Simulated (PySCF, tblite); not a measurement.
# C₅H₁₀GeN₂: geometry, infrared bands and NMR shifts

Wanted: the infrared bands and NMR shifts of C₅H₁₀GeN₂ (`N#[C][GeH2][NH]C1CCC1`), by calculation.

Computed with tblite 0.8.0 and PySCF 2.14.0, with density-fitted response routines of our own, on a single molecule in the gas phase. Atoms are numbered from 0 throughout.

### Step 1. The starting structure

18 atoms, charge 0, multiplicity 1; geometry from: force field or distance geometry start.

Bonds of the start (Å): N0–C1 1.16, C1–Ge2 1.90, Ge2–N3 1.87, N3–C4 1.42, C4–C5 1.53, C5–C6 1.53, C6–C7 1.54, C7–C4 1.51, Ge2–H8 1.55, Ge2–H9 1.53, N3–H10 1.05, C4–H11 1.11, C5–H12 1.09, C5–H13 1.11, C6–H14 1.09, C6–H15 1.11, C7–H16 1.10, C7–H17 1.11.

### Step 2. Geometry optimisation with GFN2-xTB

The job: settings as JSON, then the geometry in Å.

```
{"job": {"kind": "relax", "xc": "GFN2-xTB", "basis": "xTB"}, "charge": 0, "multiplicity": 1}
N      3.290900     1.598400     0.247300
C      2.831300     0.537100     0.160400
Ge     2.104700    -1.215200     0.064300
N      0.334200    -1.233500     0.667100
C     -0.343400     0.008300     0.521300
C     -0.487900     0.554000    -0.901700
C     -1.748100     1.228000    -0.346100
C     -1.850700    -0.018600     0.543900
H      2.915100    -2.163000     0.991200
H      2.129000    -1.762800    -1.360500
H     -0.216200    -2.005900     0.218300
H      0.058800     0.760300     1.236400
H      0.280600     1.244800    -1.237500
H     -0.754700    -0.272800    -1.585400
H     -2.565800     1.371200    -1.048500
H     -1.471300     2.100500     0.286900
H     -2.273400     0.164100     1.546000
H     -2.241800    -0.888500    -0.015100
```

On the command line:

```
> OMP_NUM_THREADS=1 python probes_run.py task.json out
```

The driver reads the jobs from task.json and runs them one after another.

Standard output:

```text
step      E/eV     max force
  0    -639.06174    2.034
  1    -639.12210    6.280
  2    -639.31294    1.421
  3    -639.38760    1.106
  4    -639.43253    0.566
  5    -639.46751    0.456
  6    -639.48915    0.434
  7    -639.50893    0.307
  8    -639.52335    0.381
  9    -639.53619    0.270
 10    -639.54685    0.290
 11    -639.56028    0.303
 12    -639.57750    0.471
 13    -639.59504    0.499
 14    -639.60724    0.301
 15    -639.61348    0.168
 16    -639.61761    0.151
 17    -639.62255    0.243
 18    -639.62829    0.231
 19    -639.63426    0.177
 20    -639.63991    0.180
 21    -639.64486    0.168
 22    -639.64868    0.158
 23    -639.65189    0.132
 24    -639.65521    0.141
 25    -639.65918    0.217
 26    -639.66425    0.284
 27    -639.66994    0.235
 28    -639.67484    0.170
 29    -639.67841    0.136
 30    -639.68123    0.136
 31    -639.68380    0.133
 32    -639.68637    0.149
 33    -639.68889    0.111
 34    -639.69116    0.116
 35    -639.69297    0.092
 36    -639.69434    0.094
 37    -639.69550    0.099
 38    -639.69668    0.107
 39    -639.69773    0.089
 40    -639.69873    0.081
 41    -639.69988    0.090
 42    -639.70192    0.117
 43    -639.70303    0.095
 44    -639.70431    0.077
 45    -639.70519    0.077
 46    -639.70626    0.129
 47    -639.70753    0.143
 48    -639.70889    0.103
 49    -639.71009    0.074
 50    -639.71121    0.085
 51    -639.71256    0.115
 52    -639.71418    0.153
 53    -639.71552    0.095
 54    -639.71647    0.062
 55    -639.71700    0.053
 56    -639.71734    0.042
 57    -639.71771    0.054
 58    -639.71826    0.063
 59    -639.71883    0.076
 60    -639.71947    0.081
 61    -639.72019    0.073
 62    -639.72102    0.058
 63    -639.72190    0.085
 64    -639.72281    0.090
 65    -639.72322    0.106
 66    -639.72404    0.067
 67    -639.72462    0.062
 68    -639.72593    0.111
 69    -639.72693    0.126
 70    -639.72798    0.086
 71    -639.72894    0.067
 72    -639.72998    0.085
 73    -639.73104    0.115
 74    -639.73230    0.105
 75    -639.73355    0.182
 76    -639.73436    0.105
 77    -639.73513    0.116
 78    -639.73583    0.116
 79    -639.73704    0.072
 80    -639.73794    0.060
 81    -639.73889    0.074
 82    -639.73982    0.095
 83    -639.74115    0.100
 84    -639.74292    0.106
 85    -639.74493    0.133
 86    -639.74589    0.354
 87    -639.74759    0.093
 88    -639.74833    0.074
 89    -639.74977    0.072
 90    -639.75086    0.078
 91    -639.75254    0.105
 92    -639.75397    0.107
 93    -639.75550    0.085
 94    -639.75660    0.087
 95    -639.75782    0.075
 96    -639.75923    0.085
 97    -639.76022    0.153
 98    -639.76135    0.122
 99    -639.76247    0.081
100    -639.76498    0.075
101    -639.76600    0.109
102    -639.76748    0.115
103    -639.76836    0.080
104    -639.76899    0.103
105    -639.76957    0.047
106    -639.77051    0.058
107    -639.77126    0.101
108    -639.77195    0.085
109    -639.77251    0.060
110    -639.77301    0.061
111    -639.77359    0.057
112    -639.77415    0.068
113    -639.77487    0.080
114    -639.77568    0.114
115    -639.77645    0.093
116    -639.77698    0.094
117    -639.77734    0.034
118    -639.77764    0.037
119    -639.77798    0.097
120    -639.77842    0.079
121    -639.77893    0.124
122    -639.77934    0.053
123    -639.77960    0.036
124    -639.77973    0.052
125    -639.77982    0.063
126    -639.77995    0.059
127    -639.78009    0.055
128    -639.78022    0.028
129    -639.78030    0.019
130    -639.78036    0.016
131    -639.78041    0.016
132    -639.78045    0.024
133    -639.78048    0.026
134    -639.78050    0.025
135    -639.78052    0.018
136    -639.78054    0.011
137    -639.78057    0.012
138    -639.78059    0.011
139    -639.78061    0.014
140    -639.78062    0.011
141    -639.78064    0.012
142    -639.78065    0.013
143    -639.78067    0.012
144    -639.78069    0.007
```

The steps of the relaxation: (not every step is listed)

```tsv
step	energy from step 0 (eV)	largest force (eV/Å)
0	0.0000	2.0340
1	-0.0604	6.2802
2	-0.2512	1.4208
3	-0.3259	1.1061
4	-0.3708	0.5659
5	-0.4058	0.4559
6	-0.4274	0.4341
7	-0.4472	0.3072
8	-0.4616	0.3806
21	-0.5831	0.1685
34	-0.6294	0.1159
47	-0.6458	0.1428
60	-0.6577	0.0810
73	-0.6693	0.1150
86	-0.6842	0.3541
99	-0.7007	0.0807
112	-0.7124	0.0677
125	-0.7181	0.0626
138	-0.7188	0.0108
139	-0.7189	0.0139
140	-0.7189	0.0107
141	-0.7189	0.0118
142	-0.7189	0.0132
143	-0.7189	0.0116
144	-0.7190	0.0075
```

Close pairs (by a distance rule), those that changed most:

```tsv
bond	before (Å)	after (Å)	change (Å)
Ge2–N3	1.870	1.804	-0.067
Ge2–H8	1.554	1.497	-0.056
N3–H10	1.049	1.012	-0.037
C4–C7	1.508	1.539	+0.032
C6–H15	1.113	1.087	-0.026
N3–C4	1.422	1.442	+0.020
C4–H11	1.113	1.093	-0.020
C1–Ge2	1.899	1.918	+0.018
```

The final coordinates are the input of the step that follows.

### Step 3. Vibrational analysis with GFN2-xTB

The job: settings as JSON, then the geometry in Å.

```
{"job": {"kind": "ir", "xc": "GFN2-xTB", "basis": "xTB"}, "charge": 0, "multiplicity": 1}
N      3.682203     0.810804     1.640957
C      3.126236     0.027965     1.017752
Ge     2.212409    -1.274278    -0.053204
N      0.462680    -1.054308     0.326089
C     -0.210320     0.214569     0.199112
C     -0.833900     0.590039    -1.162827
C     -2.136610     0.964012    -0.440275
C     -1.604666     0.309378     0.844263
H      2.588741    -2.651560     0.398377
H      2.679819    -1.012242    -1.470933
H     -0.148123    -1.815542     0.056879
H      0.470505     0.987595     0.565778
H     -0.335807     1.386777    -1.711813
H     -0.943510    -0.276474    -1.814926
H     -3.046497     0.532194    -0.851167
H     -2.269026     2.038830    -0.341935
H     -1.667617     0.901331     1.753810
H     -2.035278    -0.672773     1.032406
```

Standard output:

```text
mode    cm-1     km/mol
  1      37.4      0.99
  2      44.9      2.33
  3      82.5      0.23
  4      89.1      2.12
  5     189.5      4.50
  6     252.1      8.44
  7     311.8      6.98
  8     339.6      5.28
  9     383.7     16.21
 10     470.1     42.72
 11     479.9     64.07
 12     519.6    115.69
 13     607.4      1.13
 14     666.2     53.39
 15     693.1    198.90
 16     717.9     73.28
 17     801.6    192.53
 18     808.2      8.09
 19     814.7      1.31
 20     932.2      2.89
 21     982.8      1.39
 22    1032.9      0.16
 23    1036.0      8.03
 24    1062.3      6.68
 25    1086.7     15.24
 26    1161.6    106.42
 27    1182.2      2.75
 28    1184.3      0.35
 29    1229.9      1.42
 30    1238.4      1.72
 31    1241.4      0.98
 32    1258.6      0.24
 33    1268.1      2.54
 34    1366.7     68.08
 35    1469.9      0.08
 36    1471.6      0.48
 37    1491.9      0.68
 38    1869.5    346.60
 39    2018.2    379.85
 40    2342.4     26.31
 41    2938.1     31.71
 42    2986.9     26.38
 43    3001.1      8.42
 44    3005.2     30.19
 45    3017.0     80.58
 46    3020.5     41.62
 47    3028.2     60.10
 48    3380.1      4.20
```

The strongest bands and the atoms that carry them (share of the mass-weighted mode):

```tsv
cm⁻¹	km/mol	atoms
520	115.7	H10 47 %, N3 35 %
693	198.9	H8 35 %, H9 32 %
718	73.3	N3 42 %, H10 15 %
802	192.5	H8 46 %, H9 41 %
1162	106.4	C4 32 %, N3 28 %, H11 24 %
1870	346.6	H9 97 %
2018	379.9	H8 97 %
3017	80.6	H14 60 %, H17 25 %
```

### Step 4. Nuclear shieldings: PBE0/pcSseg-1

The job, as its differences from that of step 3:

```diff
@@ -1,2 +1,2 @@
-{"job": {"kind": "ir", "xc": "GFN2-xTB", "basis": "xTB"}, "charge": 0, "multiplicity": 1}
+{"job": {"kind": "nmr", "xc": "PBE0", "basis": "pcSseg-1"}, "charge": 0, "multiplicity": 1}
 N      3.682203     0.810804     1.640957
```

With the program's defaults for keys left out, this is: GIAO PBE0/pcSseg-1 NMR shielding, non-relativistic, gas phase.

Standard output:

```text
coarse grid: 68280 points
cycle   1  E = -2382.0173756065  dE =  3.289e-01  |g| = 1.012e+00  |ddm| = 4.013e+00
cycle   2  E = -2381.8436610297  dE =  1.737e-01  |g| = 1.331e+00  |ddm| = 1.375e+00
cycle   3  E = -2382.1006669212  dE = -2.570e-01  |g| = 3.929e-01  |ddm| = 9.826e-01
cycle   4  E = -2382.1319037093  dE = -3.124e-02  |g| = 9.866e-02  |ddm| = 2.390e-01
cycle   5  E = -2382.1335352778  dE = -1.632e-03  |g| = 2.996e-02  |ddm| = 7.844e-02
cycle   6  E = -2382.1337293049  dE = -1.940e-04  |g| = 6.170e-03  |ddm| = 3.119e-02
cycle   7  E = -2382.1337363977  dE = -7.093e-06  |g| = 1.598e-03  |ddm| = 6.158e-03
final grid: 144784 points
cycle   8  E = -2382.1337450632  dE =  2.038e-07  |g| = 1.971e-03  |ddm| = 3.957e-03
cycle   9  E = -2382.1337443372  dE =  7.260e-07  |g| = 2.679e-03  |ddm| = 3.623e-03
cycle  10  E = -2382.1337459157  dE = -1.579e-06  |g| = 2.704e-04  |ddm| = 2.077e-03
cycle  11  E = -2382.1337459310  dE = -1.535e-08  |g| = 7.760e-05  |ddm| = 2.368e-04
cycle  12  E = -2382.1337459323  dE = -1.230e-09  |g| = 1.630e-05  |ddm| = 5.339e-05
cycle  13  E = -2382.1337459323  dE = -5.230e-11  |g| = 4.929e-06  |ddm| = 1.684e-05
converged SCF energy = -2382.1337459323

GIAO shielding tensors (ppm)
atom      isotropic    diamagn.    paramagn.     s11        s22        s33       span
  0 N      -94.010     337.814    -431.824   -308.213   -281.447    307.630    615.842
  1 C       65.230     263.408    -198.177    -49.750    -45.139    290.580    340.330
  2 Ge    1472.955    2754.341   -1281.386   1364.465   1429.030   1625.369    260.904
  3 N      215.009     325.196    -110.187    175.950    207.165    261.912     85.962
  4 C      135.121     244.361    -109.241    110.012    138.998    156.352     46.341
  5 C      149.897     250.722    -100.825    124.677    145.101    179.915     55.238
  6 C      174.357     252.967     -78.610    164.088    175.577    183.406     19.318
  7 C      151.248     249.888     -98.640    129.466    143.780    180.499     51.033
  8 H       27.042      26.850       0.192     20.420     21.736     38.969     18.549
  9 H       26.494      27.566      -1.072     19.647     21.826     38.010     18.364
 10 H       31.744      34.947      -3.203     22.764     32.057     40.411     17.647
 11 H       28.136      34.102      -5.966     23.035     30.456     30.916      7.881
 12 H       29.079      31.827      -2.747     25.481     27.577     34.179      8.697
 13 H       30.189      32.404      -2.215     26.826     30.252     33.490      6.665
 14 H       30.000      29.764       0.236     25.912     26.974     37.113     11.202
 15 H       29.999      30.539      -0.540     26.736     27.112     36.149      9.414
 16 H       28.989      30.932      -1.943     25.672     26.587     34.708      9.036
 17 H       29.948      31.851      -1.903     26.756     29.271     33.817      7.061
```

Wall time 2.6 min (1 thread of Intel Xeon at 2.50GHz, shared host); peak memory 0.95 GiB.

The references, computed at this level on geometries of the same kind, shield at (ppm): 1H TMS 31.72, 13C TMS 186.9, 15N NH3 267.7, 73Ge GeMe4 1331. Their shielding less the atom's gives the shift. The references are single molecules in the gas phase, so shifts against H2O, NH3, PH3, H3PO4 or CFCl3 are not on the usual liquid scales and can be off by tens of ppm. Atoms listed in one row are averaged.

```tsv
atoms	environment	σ (ppm)	δ (ppm)
C1	nitrile carbon	65.2	121.7
C4	sp3 CH bonded to N	135.1	51.8
C5, C7	sp3 CH2 in a ring	150.6	36.4
C6	sp3 CH2 in a ring	174.4	12.6
H8, H9	hydrogen on a germanium bonded to C, N	26.77	4.95
H11	hydrogen on an sp3 CH bonded to N	28.14	3.58
H12, H16	hydrogen on an sp3 CH2 in a ring	29.03	2.68
H15	hydrogen on an sp3 CH2 in a ring	30.00	1.72
H14	hydrogen on an sp3 CH2 in a ring	30.00	1.72
H13, H17	hydrogen on an sp3 CH2 in a ring	30.07	1.65
H10	hydrogen on a nitrogen bonded to C, Ge	31.74	-0.03
N0	nitrile nitrogen	-94.0	361.7
N3	nitrogen bonded to C, Ge, H	215.0	52.7
Ge2	germanium bonded to C, N, 2 H	1473	-142
```

Charges from the same density, by scheme (e):

```tsv
atoms	Mulliken	IAO	Hirshfeld	ESP fit
N0	-0.23	-0.20	-0.21	-0.39
C1	-0.19	-0.14	-0.03	0.18
Ge2	0.71	0.78	0.43	0.48
N3	-0.69	-0.63	-0.24	-0.94
C4	-0.13	0.00	0.02	0.53
C5, C7	-0.13	-0.28	-0.08	-0.27
C6	-0.25	-0.27	-0.07	-0.06
```

Mayer bond orders: N0–C1 2.96, C1–Ge2 0.76, Ge2–N3 0.95, N3–C4 0.92, C4–C5 1.00, C5–C6 1.05, C6–C7 1.05, C7–C4 1.01.

Ring of atoms C4, C5, C6, C7: NICS(0) -0.5, NICS(1) -0.8, NICS(1)zz 3.4 ppm (means of both faces).

Orbitals, density, ELF and potential are computed afterwards from the orbital file.

Frontier orbitals at PBE0/pcSseg-1, with the share of their density that lies nearest to each atom:

```tsv
orbital	energy (eV)	lies on
HOMO	-7.02	N3 54 %; C5 10 %; C4 7 %
LUMO	-0.38	C1 24 %; N0 23 %; Ge2 14 %
```

ELF in a plane through or near 6 of the atoms.

Values, 10 rows by 14 columns:
```
0.00 0.00 0.00 0.00 0.00 0.00 0.00 0.00 0.00 0.00 0.00 0.00 0.00 0.00
0.00 0.00 0.31 0.58 0.11 0.00 0.00 0.00 0.00 0.00 0.00 0.00 0.00 0.00
0.00 0.14 0.87 0.90 0.58 0.04 0.00 0.01 0.00 0.00 0.00 0.00 0.00 0.00
0.00 0.14 0.59 0.79 0.72 0.05 0.94 0.95 0.02 0.04 0.70 0.20 0.00 0.00
0.00 0.05 0.50 0.54 0.81 0.03 0.95 0.93 0.07 0.50 0.99 0.59 0.00 0.00
0.00 0.00 0.04 0.27 0.17 0.19 0.12 0.84 0.41 0.91 0.57 0.26 0.01 0.00
0.00 0.00 0.06 0.80 0.84 0.30 0.05 0.46 0.95 0.38 0.41 0.63 0.01 0.00
0.00 0.00 0.02 0.70 0.94 0.12 0.00 0.79 1.00 0.48 0.00 0.00 0.00 0.00
0.00 0.00 0.00 0.01 0.02 0.00 0.00 0.00 0.02 0.00 0.00 0.00 0.00 0.00
0.00 0.00 0.00 0.00 0.00 0.00 0.00 0.00 0.00 0.00 0.00 0.00 0.00 0.00
```
The map spans 12.0 Å across and 9.6 Å up, centred on the molecule. Atoms in the plane (x, y in Å): N0 (-3.4, 2.2), C1 (-3.1, 1.2), C5 (1.1, -0.6), H11 (-0.2, 1.1), H13 (1.0, -1.7), H15 (2.8, 0.8).

log10 of the density (e/Å³) in the same plane.

Ten even steps from ' ' (-4.0) to '@' (1.2):
```
                                                        
        ..::::::..                                      
    ..::--======--::..                                  
  ..::==++++**++==--::..                                
  ::--++**##%%##++==--::::::::::..::........            
  ::==++##%%@@%%**++==--======------------::....        
  ::--++**%%%%%%##++====++****++======++++==--::..      
  ::--==**##%%%%##**++++**####**++++++****++==--..      
  ..--==++**##%%##**++++**####********##%%**++--::      
  ..::--==++**##****++++**############%%%%**++--::..    
    ::--==++**####****++++**##%%%%%%%%%%##**++==::..    
    ..::==++**######**++++++**##%%%%####****++--::..    
    ..::--++**####**++++==++**##%%##**++++++==--::      
    ..::--==**####**++======**##%%##++======--::..      
      ..::--==++++++==------++****++==--::::..          
      ..::::--====----::::::--======--::..              
          ..::::::::....  ....::::::..                  
              ....              ..                      
                                                        
                                                        
```
The map spans 12.0 Å across and 9.6 Å up, centred on the molecule. Atoms in the plane (x, y in Å): N0 (-3.4, 2.2), C1 (-3.1, 1.2), C5 (1.1, -0.6), H11 (-0.2, 1.1), H13 (1.0, -1.7), H15 (2.8, 0.8).

On the surface of density 0.002 e/bohr³ the electrostatic potential runs from -1.78 V near N0 to 1.84 V near H10.

### Step 5. Results

| quantity | value |
| --- | --- |
| strongest single infrared mode (GFN2-xTB) | 2018 cm⁻¹, 380 km/mol |
| zero-point energy (GFN2-xTB) | 86.7 kcal/mol |
| 13C shifts against TMS (PBE0/pcSseg-1, means over atoms taken as alike) | 121.7, 51.8, 36.4, 12.6 ppm |
| 1H shifts against TMS (PBE0/pcSseg-1, means over atoms taken as alike) | 4.95, 3.58, 2.68, 1.72, 1.72, 1.65, -0.03 ppm |
| 15N shifts against NH3 (PBE0/pcSseg-1) | 361.7, 52.7 ppm |
| 73Ge shifts against GeMe4 (PBE0/pcSseg-1) | -142 ppm |
| surface potential, least and greatest | -1.78 V and 1.84 V |

**Reading.** Relaxing lowered the energy by 0.719 eV in 144 steps; the close pair that moved most is Ge2–N3, from 1.870 to 1.804 Å. No mode is imaginary among the 48: a minimum at this level. The strongest single mode, at 2018 cm⁻¹, moves mainly H8. GFN2-xTB is a fitted tight-binding method: band positions and strengths are rough. Its intensities can rank the bands wrongly. The most deshielded carbon is C1 (nitrile carbon), at 121.7 ppm: this is the usual window of a C≡N carbon, which has no attached hydrogen. At PBE0/pcSseg-1: The widest tensor belongs to N0: span 616 ppm, with a paramagnetic part of -432 ppm. At PBE0/pcSseg-1, counted by nearest atom on the grid, the HOMO lies on N3 54 %; C5 10 %, the LUMO on C1 24 %; N0 23 %. Spin-orbit coupling is left out, which matters for shieldings and couplings at and beside the heavy atoms.
